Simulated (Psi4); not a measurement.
# C3H4AlF (SMILES C#[C][Al]([CH3])[F]) at M06-2X/cc-pCVDZ, part 2 of 2

Psi4 1.11.

### 3 The distorted shape at the same level

File c3h4alf.in:

```
memory 1600 mb

molecule {
  C     -0.225009     2.910903     1.027614
  C     -0.134309     1.772303     0.628414
  Al    -0.033209    -0.037297     0.056814
  C     -0.878209    -1.521197     0.957514
  F      1.286200    -0.460300    -1.993400
  H     -0.300609     3.917203     1.373814
  H     -1.599409    -2.015897     0.299814
  H     -0.140909    -2.278797     1.239114
  H     -1.404409    -1.205097     1.860714
  units angstrom
  symmetry c1
}

set {
  basis cc-pCVDZ
  puream true
  scf_type pk
  dft_radial_points 99
  dft_spherical_points 590
}

result, w = energy('m06-2x', return_wfn=True)
```

The run is started by

```sh
$ psi4 -i c3h4alf.in -o c3h4alf.out -n 1
```

c3h4alf.out:

```text
Psi4 1.11 release

   => Loading Basis Set <=

    Name: CC-PCVDZ
    Role: ORBITAL
    Keyword: BASIS

         ---------------------------------------------------------
                                   SCF
                              RKS Reference
                        1 Threads,   1525 MiB Core
         ---------------------------------------------------------

  ==> Geometry <==

    Molecular point group: c1
    Full point group: C1

    Geometry (in Angstrom), charge = 0, multiplicity = 1:

       Center              X                  Y                   Z               Mass
    ------------   -----------------  -----------------  -----------------  -----------------
         C           -0.285664982394     2.601666204714     1.029534391846    12.000000000000
         C           -0.194964982394     1.463066204714     0.630334391846    12.000000000000
         AL          -0.093864982394    -0.346533795286     0.058734391846    26.981538530000
         C           -0.938864982394    -1.830433795286     0.959434391846    12.000000000000
         F            1.225544017606    -0.769536795286    -1.991479608154    18.998403162730
         H           -0.361264982394     3.607966204714     1.375734391846     1.007825032230
         H           -1.660064982394    -2.325133795286     0.301734391846     1.007825032230
         H           -0.201564982394    -2.588033795286     1.241034391846     1.007825032230
         H           -1.465064982394    -1.514333795286     1.862634391846     1.007825032230

  Running in c1 symmetry.

  Rotational constants: A =      0.13321  B =      0.07623  C =      0.04892 [cm^-1]
  Rotational constants: A =   3993.39709  B =   2285.18226  C =   1466.54249 [MHz]
  Nuclear repulsion =  161.409170252169702

  Charge       = 0
  Multiplicity = 1
  Electrons    = 44
  Nalpha       = 22
  Nbeta        = 22

  ==> Algorithm <==

  SCF Algorithm Type is PK.
  DIIS enabled.
  MOM disabled.
  Fractional occupation disabled.
  Guess Type is SAD.
  Energy threshold   = 1.00e-06
  Density threshold  = 1.00e-06
  Integral threshold = 1.00e-12

  ==> Primary Basis <==

  Basis Set: CC-PCVDZ
    Blend: CC-PCVDZ
    Number of shells: 55
    Number of basis functions: 119
    Number of Cartesian functions: 125
    Spherical Harmonics?: true
    Max angular momentum: 2

  ==> DFT Potential <==

   => LibXC <=

    Version 7.1.2

   => Composite Functional: M06-2X <=

    Deriv               =              1
    GGA                 =           TRUE
    Meta                =           TRUE

    Exchange Hybrid     =           TRUE
    MP2 Hybrid          =          FALSE

   => Exchange Functionals <=

    1.0000   XC_HYB_MGGA_X_M06_2X

   => Exact (HF) Exchange <=

    0.5400               HF

   => Correlation Functionals <=

    1.0000   XC_MGGA_C_M06_2X

   => LibXC Density Thresholds  <==

    XC_MGGA_C_M06_2X:  1.00E-12
    XC_HYB_MGGA_X_M06_2X:  1.00E-15

   => Molecular Quadrature <=

    Radial Scheme          =       TREUTLER
    Pruning Scheme         =           NONE
    Nuclear Scheme         =       TREUTLER

    Blocking Scheme        =         OCTREE
    BS radius alpha        =              1
    Pruning alpha          =              1
    Radial Points          =             99
    Spherical Points       =            590
    Total Points           =         501817
    Total Blocks           =           3571
    Max Points             =            256
    Max Functions          =            107
    Weights Tolerance      =       1.00E-15

  ==> Integral Setup <==

  Using in-core PK algorithm.
   Calculation information:
      Number of atoms:                   9
      Number of AO shells:              55
      Number of primitives:            169
      Number of atomic orbitals:       125
      Number of basis functions:       119

      Integral cutoff                 1.00e-12
      Number of threads:                 1

  Performing in-core PK
  Using 50986740 doubles for integral storage.
  We computed 805601 shell quartets total.
  Whereas there are 1186570 unique shell quartets.

  ==> DiskJK: Disk-Based J/K Matrices <==

    J tasked:                  Yes
    K tasked:                  Yes
    wK tasked:                  No
    Memory [MiB]:             1029
    Schwarz Cutoff:          1E-12

  Cached 4.4% of DFT collocation blocks in 0.112 [GiB].

  Minimum eigenvalue in the overlap matrix is 6.0697098525E-04.
  Reciprocal condition number of the overlap matrix is 1.1675484437E-04.
    Using symmetric orthogonalization.

  ==> Pre-Iterations <==

  SCF Guess: Superposition of Atomic Densities via on-the-fly atomic UHF (no occupation information).

   -------------------------
    Irrep   Nso     Nmo
   -------------------------
     A        119     119
   -------------------------
    Total     119     119
   -------------------------

  ==> Iterations <==

                        Total Energy        Delta E     RMS |[F,P]|

   @RKS iter SAD:  -457.42809226642271   -4.57428e+02   0.00000e+00
   @RKS iter   1:  -458.45460946785465   -1.02652e+00   7.22712e-03 DIIS/ADIIS
   @RKS iter   2:  -458.14705528317734    3.07554e-01   1.07767e-02 DIIS/ADIIS
   @RKS iter   3:  -458.77225640549312   -6.25201e-01   2.61189e-03 DIIS/ADIIS
   @RKS iter   4:  -458.81401165758928   -4.17553e-02   4.92026e-04 DIIS/ADIIS
   @RKS iter   5:  -458.81515368406741   -1.14203e-03   2.91798e-04 DIIS/ADIIS
   @RKS iter   6:  -458.81566702225331   -5.13338e-04   1.26139e-04 DIIS/ADIIS
   @RKS iter   7:  -458.81578612105278   -1.19099e-04   3.79968e-05 DIIS
   @RKS iter   8:  -458.81580052824563   -1.44072e-05   9.47487e-06 DIIS
   @RKS iter   9:  -458.81580201510866   -1.48686e-06   3.02390e-06 DIIS
   @RKS iter  10:  -458.81580213945517   -1.24347e-07   5.53474e-07 DIIS
  Energy and wave function converged.

  ==> Post-Iterations <==

   Electrons on quadrature grid:
      Ntotal   =   43.9999981671 ; deviation = -1.833e-06

    Orbital Energies [Eh]
    ---------------------

    Doubly Occupied:

       1A    -56.932698     2A    -25.102714     3A    -10.583196
       4A    -10.560079     5A    -10.556065     6A     -4.452196
       7A     -2.956405     8A     -2.952582     9A     -2.951425
      10A     -1.121197    11A     -0.861272    12A     -0.804478
      13A     -0.638588    14A     -0.525987    15A     -0.492016
      16A     -0.489760    17A     -0.409603    18A     -0.374985
      19A     -0.374121    20A     -0.351181    21A     -0.348513
      22A     -0.347991

    Virtual:

      23A     -0.051784    24A     -0.032797    25A      0.024495
      26A      0.082607    27A      0.094158    28A      0.106976
      29A      0.118633    30A      0.141815    31A      0.144027
      32A      0.183528    33A      0.206303    34A      0.240314
      35A      0.285390    36A      0.296527    37A      0.305706
      38A      0.355524    39A      0.357742    40A      0.375801
      41A      0.444629    42A      0.523588    43A      0.525716
      44A      0.544491    45A      0.560587    46A      0.582148
      47A      0.681795    48A      0.683427    49A      0.690843
      50A      0.700320    51A      0.704840    52A      0.728951
      53A      0.756349    54A      0.796573    55A      0.942160
      56A      1.017248    57A      1.040377    58A      1.047535
      59A      1.079614    60A      1.091078    61A      1.096250
      62A      1.186230    63A      1.231577    64A      1.300192
      65A      1.374969    66A      1.420875    67A      1.435320
      68A      1.443969    69A      1.445610    70A      1.469578
      71A      1.562173    72A      1.580520    73A      1.591662
      74A      1.653873    75A      1.680076    76A      1.713384
      77A      1.730877    78A      1.875385    79A      1.951501
      80A      1.961407    81A      2.100325    82A      2.112583
      83A      2.190203    84A      2.218924    85A      2.319356
      86A      2.394941    87A      2.441190    88A      2.449715
      89A      3.015475    90A      3.815445    91A      3.820551
      92A      3.820573    93A      3.821184    94A      3.832813
      95A      4.887487    96A      5.018090    97A      5.351470
      98A      8.349532    99A      8.351382   100A      8.358091
     101A      8.371189   102A      8.376354   103A      8.569125
     104A     18.550716   105A     19.062063   106A     19.321153
     107A     21.681998   108A     21.699210   109A     22.035531
     110A     22.040366   111A     22.118784   112A     22.270044
     113A     22.660428   114A     22.682460   115A     23.886590
     116A     41.774900   117A     47.643517   118A     47.661379
     119A     47.716526

    Final Occupation by Irrep:
              A
    DOCC [    22 ]
    NA   [    22 ]
    NB   [    22 ]

  @RKS Final Energy:  -458.81580213945517

   => Energetics <=

    Nuclear Repulsion Energy =            161.4091702521697016
    One-Electron Energy =                -953.7226477697610107
    Two-Electron Energy =                 355.8585242466302248
    DFT Exchange-Correlation Energy =     -22.3608488684941129
    Empirical Dispersion Energy =           0.0000000000000000
    VV10 Nonlocal Energy =                  0.0000000000000000
    Total Energy =                       -458.8158021394551724

Computation Completed

Properties will be evaluated at   0.000000,   0.000000,   0.000000 [a0]

Properties computed using the SCF density matrix

 Multipole Moments:

 ------------------------------------------------------------------------------------
     Multipole            Electronic (a.u.)      Nuclear  (a.u.)        Total (a.u.)
 ------------------------------------------------------------------------------------

 L = 1.  Multiply by 2.5417464519 to convert [e a0] to [Debye]
 Dipole X            :          3.3078279           -4.5264198           -1.2185920
 Dipole Y            :          1.9245629           -1.5959002            0.3286627
 Dipole Z            :         -4.4288253            6.3063699            1.8775446
 Magnitude           :                                                    2.2623349

 ------------------------------------------------------------------------------------

	total time  =         52 seconds =       0.87 minutes

    Psi4 run time: 0:00:52.66
```

Wall time 54 s (1 thread of Intel Xeon at 2.60GHz (Ice Lake), shared host); peak memory 0.84 GiB.

### 4 Outcome

What follows sums up all 2 parts.

At M06-2X/cc-pCVDZ:

| quantity | value |
| --- | --- |
| first shape: total energy | -458.93083 Eh |
| first shape: dipole moment | 2.13 D |
| first shape: HOMO energy | -9.43 eV |
| first shape: LUMO energy | -0.48 eV |
| first shape: HOMO–LUMO gap | 8.95 eV |
| distorted shape: total energy | -458.81580 Eh |
| distorted shape: dipole moment | 5.75 D |
| distorted shape: HOMO energy | -9.47 eV |
| distorted shape: LUMO energy | -1.41 eV |
| distorted shape: HOMO–LUMO gap | 8.06 eV |
| energy change with the Al3–F5 bond stretched from 1.650 to 2.474 Å | 3.130 eV |

In words: With the Al3–F5 bond stretched from 1.650 to 2.474 Å the energy rises by 3.13 eV (302 kJ/mol). The first shape isn't relaxed at this level, so the change isn't measured from a minimum.
